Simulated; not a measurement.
# SnTe: levels at named points, part 2 of 4

Aim: the gap, band edges and levels at named points of SnTe.

DFT PBE+D3(BJ), scalar-relativistic, plane waves, PAW. Earlier steps stand in the parts before. Steps at another level of theory say so in their titles or inputs.

**4. Relaxation repeated**

Input file input.yaml:

```yaml
crystal:
  lattice:
    - [12.0805362651, 0.0, 0.0]
    - [0.0, 4.4318781273, 0.0]
    - [0.0, 0.0, 4.602540145]
  atoms:
    - { symbol: Sn, position: [0.6158579596, 0.75, 0.4228158095] }
    - { symbol: Sn, position: [0.8841420404, 0.25, 0.9228158095] }
    - { symbol: Sn, position: [0.3841420404, 0.25, 0.5771841905] }
    - { symbol: Sn, position: [0.1158579596, 0.75, 0.0771841905] }
    - { symbol: Te, position: [0.1394509693, 0.25, 0.5173393012] }
    - { symbol: Te, position: [0.6394509693, 0.25, 0.9826606988] }
    - { symbol: Te, position: [0.3605490307, 0.75, 0.0173393012] }
    - { symbol: Te, position: [0.8605490307, 0.75, 0.4826606988] }
basis:
  ecutwfc: 420
kpoints:
  mp_grid: { grid: [4, 8, 8] }
hamiltonian:
  xc: pbe
  dispersion: d3bj
scf:
  occupations: { method: gaussian, width: 0.1 }
output:
  forces: true
  stress: true
  eigenvalues: true
  write_density: true
  write_potential: true
  elf: true
  volumetric_format: npy
relax:
  adjacent_minimum: "off"
  f_tol: 0.005
  max_steps: 80
  cell: { stress_tol: 0.05 }
```

The run is started by

```sh
> dft run input.yaml --threads 4 --pin off --max-ram 10240MiB --backend cpu --events-out ev --progress --plain --runs-dir out
```

Output:

```text
Warning: RAYON_NUM_THREADS=4 ignored (pool sized by the plan → 4); use --threads N
Engine: dft, x86_64-unknown-linux-gnu
Pseudopotentials: kind: paw
Pseudopotential: Sn, paw, valence charge 14, recommended cutoff 420 eV (normal), Sn.paw
Pseudopotential: Te, paw, valence charge 16, recommended cutoff 420 eV (normal), Te.paw
Functional definition: PBE
  parameter kappa = 0.804
  parameter beta = 0.06672455060314922
  exchange = pbe_x(kappa = kappa, mu = beta*pi^2/3)
  correlation = pbe_c(beta = beta)
Crystal: 8 atoms, lattice volume = 246.418 Å³
Basis set: ecut = 420 eV, 4841 PW (Γ), exchange–correlation on 162×60×64 points (8 copies of the dense FFT grid, shifted against one another)
Bands: 72, of which v1, the nominal top of the filled ones, is band 60 counted from 1 (59 counted from 0)
Symmetry: 8 space group operations
Space group: Pnma (ITA 62), of the structure as read, at distance tolerance 6.3e-5 Å
k-points: 75 of 256
Non-local potential: Sn, projectors of the file, l = 0: 2, l = 1: 2, l = 2: 2, l = 3: 2
Non-local potential: Te, projectors of the file, l = 0: 2, l = 1: 2, l = 2: 2, l = 3: 2
PAW form: soft (Blöchl's): semilocal exchange-correlation on the pseudo side does not see the compensation charge
PAW one-centre angular grid: Sn, 590 points (default); XC on 64 Gauss nodes
PAW one-centre angular grid: Te, 590 points (default); XC on 64 Gauss nodes
Initial density: superposition of atomic densities (neutral atoms: chi_scale 0, normalization atom), corrected by the library's trained network
Initial wavefunctions: pseudopotential atomic-orbital guess
Functional: x = pbe(κ = 0.804, μ = 0.2195149727645171), c = pbe(β = 0.06672455060314922)
SCF iter   1: F=—  HF=-52021.896529 eV  |F-HF|=—  |Δ(HF+E_count)|=         —  Δρ=1.24e-3  dr2=3.70e-3  ethr=1.77e-3  ⟨swp⟩=7.9  Hψ=21913  notcnv=0  defer=6
preconditioner: auto → Kerker (q_TF=auto, 2.420 Å⁻¹)  [metal: Δε(μ)=0.072 eV  Ē_g=7.928 eV  σ=0.100 eV  W_gap=0.37  n_scr=56 (ndim 8)  ℏωp=15.0 eV  f_vac=0.001  D(μ)=0.49/eV (n_scr^D=2)]
SCF iter   2: F=—  HF=-52021.892030 eV  |F-HF|=—  |Δ(HF+E_count)|=   4.50e-3  Δρ=7.40e-4  dr2=1.62e-3  ethr=3.08e-6  ⟨swp⟩=2.8  Hψ=10952  notcnv=0  defer=7
SCF iter   3: F=—  HF=-52021.892296 eV  |F-HF|=—  |Δ(HF+E_count)|=   2.66e-4  Δρ=3.25e-4  dr2=2.91e-4  ethr=1.35e-6  ⟨swp⟩=2.0  Hψ=7959  notcnv=0  defer=7
SCF iter   4: F=—  HF=-52021.892308 eV  |F-HF|=—  |Δ(HF+E_count)|=   1.22e-5  Δρ=1.27e-4  dr2=5.43e-5  ethr=2.43e-7  ⟨swp⟩=2.0  Hψ=6143  notcnv=0  defer=7
SCF iter   5: F=—  HF=-52021.892424 eV  |F-HF|=—  |Δ(HF+E_count)|=   1.16e-4  Δρ=3.35e-5  dr2=5.69e-6  ethr=4.52e-8  ⟨swp⟩=2.0  Hψ=7958  notcnv=0  defer=7
SCF iter   6: F=—  HF=-52021.892426 eV  |F-HF|=—  |Δ(HF+E_count)|=   1.31e-6  Δρ=1.55e-5  dr2=7.99e-7  ethr=4.74e-9  ⟨swp⟩=2.0  Hψ=7959  notcnv=0  defer=7
SCF iter   7: F=—  HF=-52021.892426 eV  |F-HF|=—  |Δ(HF+E_count)|=   2.90e-8  Δρ=6.58e-6  dr2=1.69e-7  ethr=6.66e-10  ⟨swp⟩=2.0  Hψ=7957  notcnv=0  defer=7
SCF iter   8: F=-52021.892426 eV  HF=-52021.892426 eV  |F-HF|=1.20e-8  |Δ(HF+E_count)|=   5.97e-9  Δρ=1.91e-6  dr2=1.58e-8  ethr=8.33e-11  ⟨swp⟩=14.6  Hψ=40064  notcnv=0
SCF 1 converged in 8 iterations: F = -52021.892426 eV  dr2 = 1.58e-8
relax step   1: F+E_penalty+E_count = -52021.89242569 eV  Δ(F+E_penalty+E_count) = +0.000e0 eV  max|allowed force component| = 1.879e-2 eV/Å  Δτ_max = 0.0000 Å  P = -0.042 GPa  Ω = 246.418 Å³  (8 SCF iters, dr2 threshold 1.00e-7 eV, accepted)
Crystal: 8 atoms, lattice volume = 245.981 Å³
Basis set: ecut = 420 eV, 4829 PW (Γ), exchange–correlation on 162×60×64 points (8 copies of the dense FFT grid, shifted against one another)
Initial density: handed on by an earlier stage of this run
Initial wavefunctions: those handed on with the density
iter 1 solved again at ethr=4.78e-8 eV; its pass at ethr=3.10e-3 eV (dr2=5.74e-5 eV) is discarded
SCF iter   1: F=—  HF=-52021.892854 eV  |F-HF|=—  |Δ(HF+E_count)|=         —  Δρ=1.80e-4  dr2=5.53e-5  ethr=4.78e-8  ⟨swp⟩=3.2  Hψ=25428  notcnv=0
preconditioner: auto → Kerker (q_TF=auto, 2.421 Å⁻¹)  [metal: Δε(μ)=0.067 eV  Ē_g=7.933 eV  σ=0.100 eV  W_gap=0.35  n_scr=56 (ndim 8)  ℏωp=15.0 eV  f_vac=0.000  D(μ)=0.50/eV (n_scr^D=2)]
SCF iter   2: F=—  HF=-52021.892936 eV  |F-HF|=—  |Δ(HF+E_count)|=   8.17e-5  Δρ=1.13e-4  dr2=2.33e-5  ethr=4.61e-8  ⟨swp⟩=1.0  Hψ=5400  notcnv=0
SCF iter   3: F=—  HF=-52021.892933 eV  |F-HF|=—  |Δ(HF+E_count)|=   2.62e-6  Δρ=1.25e-5  dr2=4.48e-7  ethr=1.94e-8  ⟨swp⟩=2.1  Hψ=7172  notcnv=0
SCF iter   4: F=—  HF=-52021.892981 eV  |F-HF|=—  |Δ(HF+E_count)|=   4.74e-5  Δρ=4.57e-6  dr2=6.80e-8  ethr=3.73e-10  ⟨swp⟩=2.0  Hψ=8394  notcnv=0
SCF iter   5: F=-52021.892981 eV  HF=-52021.892981 eV  |F-HF|=3.64e-11  |Δ(HF+E_count)|=   1.50e-8  Δρ=1.31e-6  dr2=7.80e-9  ethr=1.84e-11  ⟨swp⟩=10.5  Hψ=35744  notcnv=0
SCF 2 converged in 5 iterations: F = -52021.892981 eV  dr2 = 7.80e-9
relax step   2: F+E_penalty+E_count = -52021.89298072 eV  Δ(F+E_penalty+E_count) = -5.550e-4 eV  max|allowed force component| = 1.194e-2 eV/Å  Δτ_max = 0.0055 Å  P = -0.003 GPa  Ω = 245.981 Å³  energy of the carried Pulay correction = +8.062e-5 eV  (5 SCF iters, dr2 threshold 2.21e-8 eV, accepted)
Crystal: 8 atoms, lattice volume = 245.355 Å³
Basis set: ecut = 420 eV, 4809 PW (Γ), exchange–correlation on 162×60×64 points (8 copies of the dense FFT grid, shifted against one another)
iter 1 solved again at ethr=1.45e-7 eV; its pass at ethr=3.10e-3 eV (dr2=1.74e-4 eV) is discarded
SCF iter   1: F=—  HF=-52021.893310 eV  |F-HF|=—  |Δ(HF+E_count)|=         —  Δρ=3.64e-4  dr2=1.92e-4  ethr=1.45e-7  ⟨swp⟩=3.0  Hψ=25953  notcnv=0
preconditioner: auto → Kerker (q_TF=auto, 2.422 Å⁻¹)  [metal: Δε(μ)=0.044 eV  Ē_g=7.938 eV  σ=0.100 eV  W_gap=0.23  n_scr=56 (ndim 8)  ℏωp=15.0 eV  f_vac=0.000  D(μ)=0.50/eV (n_scr^D=2)]
SCF iter   2: F=—  HF=-52021.893307 eV  |F-HF|=—  |Δ(HF+E_count)|=   3.02e-6  Δρ=2.24e-4  dr2=7.94e-5  ethr=1.45e-7  ⟨swp⟩=1.0  Hψ=5400  notcnv=0
SCF iter   3: F=—  HF=-52021.893396 eV  |F-HF|=—  |Δ(HF+E_count)|=   8.94e-5  Δρ=2.60e-5  dr2=2.03e-6  ethr=6.61e-8  ⟨swp⟩=2.0  Hψ=6427  notcnv=0
SCF iter   4: F=—  HF=-52021.893444 eV  |F-HF|=—  |Δ(HF+E_count)|=   4.83e-5  Δρ=9.68e-6  dr2=3.13e-7  ethr=1.69e-9  ⟨swp⟩=2.0  Hψ=8402  notcnv=0
SCF iter   5: F=—  HF=-52021.893445 eV  |F-HF|=—  |Δ(HF+E_count)|=   5.99e-8  Δρ=2.79e-6  dr2=3.47e-8  ethr=2.61e-10  ⟨swp⟩=2.7  Hψ=8168  notcnv=0
SCF iter   6: F=-52021.893445 eV  HF=-52021.893445 eV  |F-HF|=9.75e-10  |Δ(HF+E_count)|=   7.43e-9  Δρ=9.86e-7  dr2=2.92e-9  ethr=7.42e-12  ⟨swp⟩=10.2  Hψ=34877  notcnv=0
SCF 3 converged in 6 iterations: F = -52021.893445 eV  dr2 = 2.92e-9
relax step   3: F+E_penalty+E_count = -52021.89344454 eV  Δ(F+E_penalty+E_count) = -4.638e-4 eV  max|allowed force component| = 8.928e-3 eV/Å  Δτ_max = 0.0155 Å  P = +0.001 GPa  Ω = 245.355 Å³  energy of the carried Pulay correction = +1.966e-4 eV  (6 SCF iters, dr2 threshold 8.91e-9 eV, accepted)
[... 11 lines left out ...]
relax step   4: F+E_penalty+E_count = -52021.89355208 eV  Δ(F+E_penalty+E_count) = -1.075e-4 eV  max|allowed force component| = 3.491e-3 eV/Å  Δτ_max = 0.0047 Å  P = +0.016 GPa  Ω = 245.325 Å³  energy of the carried Pulay correction = +2.023e-4 eV  (6 SCF iters, dr2 threshold 4.98e-9 eV, accepted)
[... 13 lines left out ...]
relax step   5: F+E_penalty+E_count = -52021.89366106 eV  Δ(F+E_penalty+E_count) = -1.090e-4 eV  max|allowed force component| = 3.725e-3 eV/Å  Δτ_max = 0.0083 Å  P = +0.002 GPa  Ω = 245.417 Å³  energy of the carried Pulay correction = +1.852e-4 eV  (8 SCF iters, accepted)
Initial wavefunctions: pseudopotential atomic-orbital guess (no wavefunctions were taken with the density)
iter 1 solved again at ethr=3.16e-7 eV; its pass at ethr=3.10e-3 eV (dr2=3.80e-4 eV) is discarded
SCF iter   1: F=—  HF=-52021.893349 eV  |F-HF|=—  |Δ(HF+E_count)|=         —  Δρ=4.54e-6  dr2=1.06e-8  ethr=3.16e-7  ⟨swp⟩=3.6  Hψ=36179  notcnv=0
eigensolver tolerance schedule: the retry pair's looser diagonalisation over-reported the residual by 35707.11 of it (diagonalisation noise at an unbounded share of the residual, at the tolerance the schedule requests for it); recorded, not acted on — ethr = c·dr2/N_el stays at c = 1.0e-1
preconditioner: auto → Kerker (q_TF=auto, 2.422 Å⁻¹)  [metal: Δε(μ)=0.043 eV  Ē_g=7.937 eV  σ=0.100 eV  W_gap=0.23  n_scr=56 (ndim 8)  ℏωp=15.0 eV  f_vac=0.000  D(μ)=0.51/eV (n_scr^D=2)]
SCF iter   2: F=—  HF=-52021.893481 eV  |F-HF|=—  |Δ(HF+E_count)|=   1.32e-4  Δρ=2.45e-6  dr2=2.83e-9  ethr=8.86e-12  ⟨swp⟩=4.0  Hψ=15199  notcnv=0
SCF iter   3: F=—  HF=-52021.893481 eV  |F-HF|=—  |Δ(HF+E_count)|=   5.56e-9  Δρ=6.79e-7  dr2=4.67e-10  ethr=2.36e-12  ⟨swp⟩=2.0  Hψ=9902  notcnv=0
SCF iter   4: F=-52021.893481 eV  HF=-52021.893481 eV  |F-HF|=1.46e-11  |Δ(HF+E_count)|=  3.20e-10  Δρ=2.03e-7  dr2=7.05e-11  ethr=1.00e-12  ⟨swp⟩=7.2  Hψ=31347  notcnv=0
SCF 6 converged in 4 iterations: F = -52021.893481 eV  dr2 = 7.05e-11
relax step   6: F+E_penalty+E_count = -52021.89348112 eV  Δ(F+E_penalty+E_count) = +1.799e-4 eV  max|allowed force component| = 3.730e-3 eV/Å  Δτ_max = 0.0000 Å  P = +0.002 GPa  Ω = 245.417 Å³  stress off target by 7.67e-3 GPa  SCF on the basis re-selected at this cell (its energy is not comparable with the rows above)  (4 SCF iters)
basis re-selected at this cell: Δ(F+E_penalty+E_count) = +1.799e-4 eV, ΔP = +0.000 GPa vs the last step (what re-selecting the basis moved, of the pressure what is left beyond the Pulay correction that the steps carried, after the strain that the cell walked since its last selection, with what the two solves' SCF thresholds leave and, on support functions, any second-order correction that the steps lacked; it is no measure of the basis error at this ecutwfc). This SCF's stress stands 7.67e-3 GPa from its target on what of the cell is left free (relax.cell.stress_tol is 5.00e-2 GPa) and its largest allowed force component is 3.73e-3 eV/Å (relax.f_tol is 5.00e-3 eV/Å): within both
dispersion: the relaxed geometry stands within reach of a switch of an atom's C6, across which e_disp changes (each atom's share, over what another start of this relaxation can change, counted as every distance, since the cell relaxes too: site 0 (Sn), some 0.03 eV, crossed with farther neighbours; site 1 (Sn), some 0.03 eV, crossed with farther neighbours; site 2 (Sn), some 0.03 eV, crossed with farther neighbours; site 3 (Sn), some 0.03 eV, crossed with farther neighbours; some 0.11 eV in sum): a start on the other side of the switch can end at another minimum, lower or higher, and the walk did not compare the two: the deck asks for no search across the switch (relax.adjacent_minimum is not search) (hamiltonian.dispersion, Limitations)
SCF converged after 4 iterations
Free energy (F): -52021.893481 eV
Harris-Foulkes:  -52021.893481 eV  (|F-HF|=1.46e-11)
Internal energy: -52021.890956 eV  (E = F + TS)
E sigma→0 (E₀):  -52021.892218 eV
Entropy (-TS):   -0.002526 eV (-0.316 meV/atom)
Fermi energy:    9.559989 eV
--- Per-component energies (eV) ---
  E_band       = -1384.914349
  E_kinetic    = 1465.336682
  E_local      = -8427.491785  (includes V_loc(G=0)·N_el)
  E_nonlocal   = -1371.507072
  E_hartree    = 5338.641516
  E_xc         = -2030.327317
  E_vxc        = -803.355907  (∫ρ·V_xc dr)
  E_paw        = -35184.939259  (= ΣΔE_a)
  E_vpaw       = -2925.179281  (= ΣTr[D̂ρ^β])
  E_aug_tail   = -0.000789  (compensation charges beyond the density's cutoff)
  E_ewald      = -11808.329342
  E_disp       = -3.273589  (pairwise vdW)
  E_smearing   = -0.002526  (= −TS)
  E_closure    = 0.000000  (closes the sum)
  Σ components = -52021.893481   (vs F -52021.893481, Δ=0.00e0)
--- Forces (eV/Å), atoms counted from 1 ---
  atom   1  Sn    -0.00077655     0.00000000     0.00043472
  atom   2  Sn     0.00077655     0.00000000     0.00043472
  atom   3  Sn     0.00077655     0.00000000    -0.00043472
  atom   4  Sn    -0.00077655     0.00000000    -0.00043472
  atom   5  Te    -0.00372950     0.00000000     0.00099736
  atom   6  Te    -0.00372950     0.00000000    -0.00099736
  atom   7  Te     0.00372950     0.00000000     0.00099736
  atom   8  Te     0.00372950     0.00000000    -0.00099736
  max |Σ_I F_I| component: 2.17e-19 eV/Å
--- Stress (GPa, compression-positive) ---
        0.006136       0.000000       0.000000
        0.000000       0.007668      -0.000000
        0.000000      -0.000000      -0.006707
  P = ⅓ Tr σ = 0.0024 GPa (0.024 kbar)
--- Band table (eV; the first three rows and the last of 75) ---
  k-point 0: bands = ["-27.1309", "-27.1307", "-27.1302", "-27.1299", "-27.1274", "-27.1271", "-27.1266", "-27.1263", "-27.1162", "-27.1153", "-27.1153", "-27.1144", "-27.1105", "-27.1094", "-27.1090", "-27.1078", "-27.1077", "-27.1071", "-27.1064", "-27.1058", "-12.0336", "-12.0289", "-12.0286", "-12.0272", "-12.0268", "-12.0265", "-12.0227", "-12.0227", "-12.0177", "-12.0152", "-12.0116", "-12.0103", "-12.0037", "-12.0012", "-11.9935", "-11.9886", "-11.9847", "-11.9806", "-11.9736", "-11.9690", "-2.9539", "-2.4604", "-1.8763", "-1.0839", "2.6306", "3.3967", "4.1194", "4.6780", "4.8426", "6.1014", "6.1642", "6.4934", "6.7977", "6.8324", "7.1803", "7.9004", "8.0020", "8.1298", "8.7151", "9.0071", "9.5228", "12.1470", "12.2688", "12.2893", "12.4556", "12.5006", "13.2286", "13.4324", "13.4749", "13.5069", "13.7931", "14.4809"]
  k-point 1: bands = ["-27.1309", "-27.1307", "-27.1302", "-27.1300", "-27.1274", "-27.1270", "-27.1266", "-27.1263", "-27.1161", "-27.1153", "-27.1152", "-27.1144", "-27.1105", "-27.1095", "-27.1089", "-27.1078", "-27.1076", "-27.1071", "-27.1064", "-27.1059", "-12.0332", "-12.0293", "-12.0281", "-12.0277", "-12.0273", "-12.0260", "-12.0231", "-12.0228", "-12.0180", "-12.0154", "-12.0111", "-12.0091", "-12.0032", "-12.0014", "-11.9935", "-11.9889", "-11.9846", "-11.9808", "-11.9734", "-11.9692", "-2.8719", "-2.3851", "-1.8298", "-1.0766", "2.2978", "3.2145", "3.7765", "4.4028", "4.7235", "6.2776", "6.2908", "6.7563", "6.9044", "7.2791", "7.3238", "7.9033", "8.2031", "8.3354", "8.6397", "9.0342", "9.4678", "11.7822", "11.9416", "12.2244", "12.3335", "12.5736", "12.9455", "12.9986", "13.2485", "13.3843", "13.6861", "14.1471"]
  k-point 2: bands = ["-27.1308", "-27.1306", "-27.1303", "-27.1301", "-27.1272", "-27.1269", "-27.1266", "-27.1263", "-27.1159", "-27.1153", "-27.1150", "-27.1143", "-27.1104", "-27.1096", "-27.1088", "-27.1079", "-27.1075", "-27.1070", "-27.1066", "-27.1061", "-12.0322", "-12.0309", "-12.0298", "-12.0276", "-12.0264", "-12.0247", "-12.0241", "-12.0235", "-12.0184", "-12.0160", "-12.0095", "-12.0063", "-12.0025", "-12.0016", "-11.9933", "-11.9896", "-11.9843", "-11.9815", "-11.9729", "-11.9697", "-2.6364", "-2.1691", "-1.7305", "-1.0913", "1.6861", "2.8293", "2.8546", "3.8773", "4.8598", "6.6079", "6.6409", "7.2121", "7.2872", "7.5436", "7.7827", "8.3310", "8.3691", "8.4561", "8.9836", "9.0128", "9.6657", "10.9217", "10.9334", "11.2483", "11.8950", "12.0120", "12.0783", "12.8797", "12.9607", "13.3446", "13.5355", "14.1378"]
  k-point 74: bands = ["-27.1308", "-27.1308", "-27.1308", "-27.1308", "-27.1259", "-27.1259", "-27.1259", "-27.1259", "-27.1151", "-27.1151", "-27.1151", "-27.1151", "-27.1094", "-27.1094", "-27.1094", "-27.1094", "-27.1064", "-27.1064", "-27.1064", "-27.1064", "-12.0388", "-12.0388", "-12.0388", "-12.0388", "-12.0190", "-12.0190", "-12.0190", "-12.0190", "-12.0108", "-12.0108", "-12.0108", "-12.0108", "-11.9921", "-11.9921", "-11.9921", "-11.9921", "-11.9794", "-11.9794", "-11.9794", "-11.9794", "-1.2787", "-1.2787", "-1.2787", "-1.2787", "2.7039", "2.7039", "2.7039", "2.7039", "4.8461", "4.8461", "4.8461", "4.8461", "5.6488", "5.6488", "5.6488", "5.6488", "7.9846", "7.9846", "7.9846", "7.9846", "11.3941", "11.3941", "11.3941", "11.3941", "14.3647", "14.3647", "14.3647", "14.3647", "15.4646", "15.4646", "15.4646", "15.4646"]
--- Relaxed structure (5 steps of the walk, 5 accepted, 1 SCFs on fresh bases) ---
  F+E_penalty+E_count = -52021.89348112 eV   max|allowed force component| = 3.730e-3 eV/Å   (the final SCF, on the basis selected at the relaxed cell)
  cell:  # Å, volume = 245.4173 Å³
    - [12.081267811879489, 0.0, 0.0]
    - [0.0, 4.431280640916831, 0.0]
    - [0.0, 0.0, 4.584197609242791]
  atoms:
    - { symbol: Sn, position: [0.6160152312232242, 0.7500000000000001, 0.4294161550835134] }
    - { symbol: Sn, position: [0.8839847687767759, 0.25, 0.9294161550835136] }
    - { symbol: Sn, position: [0.3839847687767758, 0.25, 0.5705838449164867] }
    - { symbol: Sn, position: [0.1160152312232242, 0.7500000000000001, 0.07058384491648659] }
    - { symbol: Te, position: [0.13959411813907074, 0.25, 0.5157080692033247] }
    - { symbol: Te, position: [0.6395941181390707, 0.25, 0.9842919307966753] }
    - { symbol: Te, position: [0.36040588186092926, 0.7500000000000001, 0.015708069203324525] }
    - { symbol: Te, position: [0.8604058818609294, 0.7500000000000001, 0.48429193079667554] }
```

It took 2.8 min on 4 threads of Intel Xeon at 2.70GHz, shared host; peak memory 1.4 GiB.

Relaxation path:

| step | energy from step 1 (eV/cell) | largest force component (eV/Å) | pressure (GPa) | volume (Å³) |
| --- | --- | --- | --- | --- |
| 1 | 0.0000 | 0.0188 | -0.04 | 246.42 |
| 2 | -0.0006 | 0.0119 | 0.00 | 245.98 |
| 3 | -0.0010 | 0.0089 | 0.00 | 245.36 |
| 4 | -0.0011 | 0.0035 | 0.02 | 245.32 |
| 5 | -0.0012 | 0.0037 | 0.00 | 245.42 |
| 6 | -0.0011 | 0.0037 | 0.00 | 245.42 |

Step 1 is the start. Step 6 repeats the geometry before it on a plane-wave basis chosen anew for that cell, so its energy need not be comparable with the rows above.

|  | before | after | change |
| --- | --- | --- | --- |
| a (Å) | 12.081 | 12.081 | 0.0 % |
| b (Å) | 4.432 | 4.431 | 0.0 % |
| c (Å) | 4.603 | 4.584 | -0.4 % |
| volume (Å³/atom) | 30.80 | 30.68 | -0.4 % |
| shortest distance (Å) | 2.969 | 2.963 | -0.2 % |
| space group (0.01 Å) | Pnma | Pnma | same |

Forces and stress were held to the start's 8 operations: a distortion of lower symmetry was not tested.

Density in a lattice plane of the grid's cell (edges 12.08 and 4.58 Å, at 0.250 of the third edge), which holds Sn and Te.

Values in e/Å³, 6 rows by 12 columns:
```
 0.13  0.12  0.16  0.06  0.15  0.19  0.09  0.67  1.56  0.23  1.58  3.42
 0.09  0.66  1.63  0.23  1.64  3.54  0.13  0.13  0.16  0.06  0.15  0.20
 0.09  2.36 10.68  0.35  2.22  4.95  0.14  0.05  0.04  0.03  0.05  0.05
 0.06  0.47  0.82  0.15  0.21  0.30  0.07  0.10  0.12  0.04  0.05  0.05
 0.07  0.09  0.11  0.04  0.05  0.05  0.06  0.47  0.82  0.15  0.21  0.30
 0.14  0.04  0.04  0.03  0.05  0.05  0.09  2.70 10.96  0.36  2.15  4.84
```
Columns run along the first of these edges and rows up along the second, over one cell in 12 and 6 even steps from the bottom left corner. Atoms in the plane (fractional): Sn at (0.88, 0.93), Sn at (0.38, 0.57), Te at (0.14, 0.52), Te at (0.64, 0.98).

ELF in the same plane.

Values, 6 rows by 12 columns:
```
0.31 0.44 0.57 0.14 0.22 0.27 0.20 0.57 0.42 0.57 0.27 0.17
0.18 0.57 0.41 0.58 0.26 0.17 0.30 0.44 0.56 0.15 0.22 0.27
0.32 0.37 0.03 0.67 0.23 0.11 0.46 0.06 0.06 0.03 0.08 0.07
0.12 0.55 0.47 0.48 0.31 0.42 0.17 0.28 0.41 0.08 0.07 0.09
0.16 0.28 0.42 0.07 0.07 0.09 0.13 0.55 0.46 0.47 0.32 0.42
0.49 0.05 0.05 0.03 0.08 0.07 0.33 0.35 0.03 0.67 0.23 0.09
```
Columns run along the first of these edges and rows up along the second, over one cell in 12 and 6 even steps from the bottom left corner. Atoms in the plane (fractional): Sn at (0.88, 0.93), Sn at (0.38, 0.57), Te at (0.14, 0.52), Te at (0.64, 0.98).

Both are smooth fields of the valence electrons: close to the nuclei they are not physical.

The highest ELF values outside the cores: 0.70 on the Te–Sn line, 1.3 Å from Te; 0.69 beside Te, off the lines to its neighbours, 1.3 Å from Te; 0.52 beside Sn, off the lines to its neighbours, 1.4 Å from Sn.

(Continued in part 3 of 4.)
